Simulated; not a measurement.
# Nb (Nb (100), 6 layers): how the settings move a relaxation, part 2 of 2

Question: which choices in the input matter for Nb (Nb (100), 6 layers)?

Reference level DFT, PBE, PAW with the program's default frozen-core files, scalar-relativistic.

## 4. Changed: mixing.algorithm msr1, mixing.beta 0.9, mixing.ndim 8, accuracy low

input.yaml

```yaml
crystal:
  lattice:
    - [3.3112325465, 0.0, 0.0]
    - [0.0, 3.3112325465, 0.0]
    - [0.0, 0.0, 24.2781]
  atoms:
    - { symbol: Nb, position: [0.25, 0.25, 0.3295154611] }
    - { symbol: Nb, position: [0.75, 0.75, 0.3977092767] }
    - { symbol: Nb, position: [0.25, 0.25, 0.4659030922] }
    - { symbol: Nb, position: [0.75, 0.75, 0.5340969078] }
    - { symbol: Nb, position: [0.25, 0.25, 0.6022907233] }
    - { symbol: Nb, position: [0.75, 0.75, 0.6704845389] }
kpoints:
  mp_grid: { grid: [10, 10, 1] }
scf:
  occupations: { method: fermi_dirac, width: 0.05 }
  mixing: { algorithm: msr1, beta: 0.9, ndim: 8 }
hamiltonian:
  xc: pbe
  pseudopotentials: { kind: paw }
output:
  forces: true
  stress: true
  eigenvalues: true
relax:
  f_tol: 0.01
  max_steps: 40
efield:
  axis: 3
  amplitude: 0
  dipole_correction: true
accuracy: low
```

On the command line:

```bash
$ dft run input.yaml --threads 2 --pin off --max-ram 5120MiB --backend cpu --events-out ev --progress --plain --runs-dir out
```

Log (excerpt; [...] marks lines left out):

```text
Warning: output.stress: scf.convergence.dr2_threshold = 1e-7 eV (the SCF's general default) is looser than the 6e-10 eV advised for a printed stress (1e-10 eV for each atom of the cell: 6). What an SCF threshold leaves in a stress goes as its square root, and in the free energy as the [...]
Pseudopotentials: kind: paw
Pseudopotential: Nb, paw, valence charge 13, recommended cutoff 420 eV (normal)
Functional definition: PBE
[...]
Crystal: 6 atoms, lattice volume = 266.191 Å³
Basis set: ecut = 420 eV, 5265 PW (Γ), exchange–correlation on 48×48×360 points (8 copies of the dense FFT grid, shifted against one another)
Bands: 47, of which v1, the nominal top of the filled ones, is band 39 counted from 1 (38 counted from 0)
Symmetry: 8 space group operations
k-points: 21 of 100
[...]
  atom   1  Nb    -0.00000000     0.00000000     0.00422957
  atom   2  Nb    -0.00000000     0.00000000     0.00800024
  atom   3  Nb    -0.00000000     0.00000000    -0.00476655
  atom   4  Nb    -0.00000000     0.00000000     0.00478248
  atom   5  Nb    -0.00000000     0.00000000    -0.00801464
  atom   6  Nb     0.00000000     0.00000000    -0.00423147
[...]
--- Stress (GPa, compression-positive) ---
       -0.951536       0.000000       0.000000
        0.000000      -0.951536       0.000000
        0.000000       0.000000      -0.039222
  P = ⅓ Tr σ = -0.6474 GPa (-6.474 kbar)
--- Band table (eV; the first three rows and the last of 21) ---
[...]
--- Relaxed structure (6 steps of the walk, 6 accepted, 0 SCFs on fresh bases) ---
  F+E_penalty+E_count = -27310.55692316 eV   max|allowed force component| = 8.015e-3 eV/Å
  atoms:
    - { symbol: Nb, position: [0.25, 0.25, 0.3366999446295974] }
    - { symbol: Nb, position: [0.75, 0.75, 0.3971971016721352] }
    - { symbol: Nb, position: [0.25, 0.25, 0.4641469393874898] }
    - { symbol: Nb, position: [0.75, 0.75, 0.5358530133634524] }
    - { symbol: Nb, position: [0.25, 0.25, 0.6028029316209957] }
    - { symbol: Nb, position: [0.75, 0.75, 0.6633000693263293] }
```

Run time: 73 s. Hardware: 2 threads of Arm Neoverse V1, shared host; peak memory 0.56 GiB.

The changed mixing doesn't alter the result here (within 0.5 meV/atom).

## 5. All runs together

The summary covers parts 1 to 2.

| run | ending | energy change | gap (eV) | force (eV/Å) | cycles | time |
| --- | --- | --- | --- | --- | --- | --- |
| reference | converged | 0 | 0.00 | 0.01 | 38 | 72 s |
| 1: hubbard.sites [{species: Nb, l: d, u_eff: 2.0}], hubbard.double_counting fll | converged | +2.43 eV/atom (U changed: no physical gain or loss) | 0.00 | 0.00 | 48 | 1.9 min |
| 2: mixing.algorithm msr1, mixing.beta 0.9, mixing.ndim 8, accuracy low | converged | 0.0 meV/atom | 0.00 | 0.01 | 38 | 73 s |

Times don't compare one to one where runs were asked for different outputs or read a saved state (see the inputs); cycles may leave out searches for a lower state.

What this shows: «mixing.algorithm msr1, mixing.beta 0.9, mixing.ndim 8, accuracy low» leaves the energy as it was. A changed U is a change of model: its shifts are not errors of convergence.
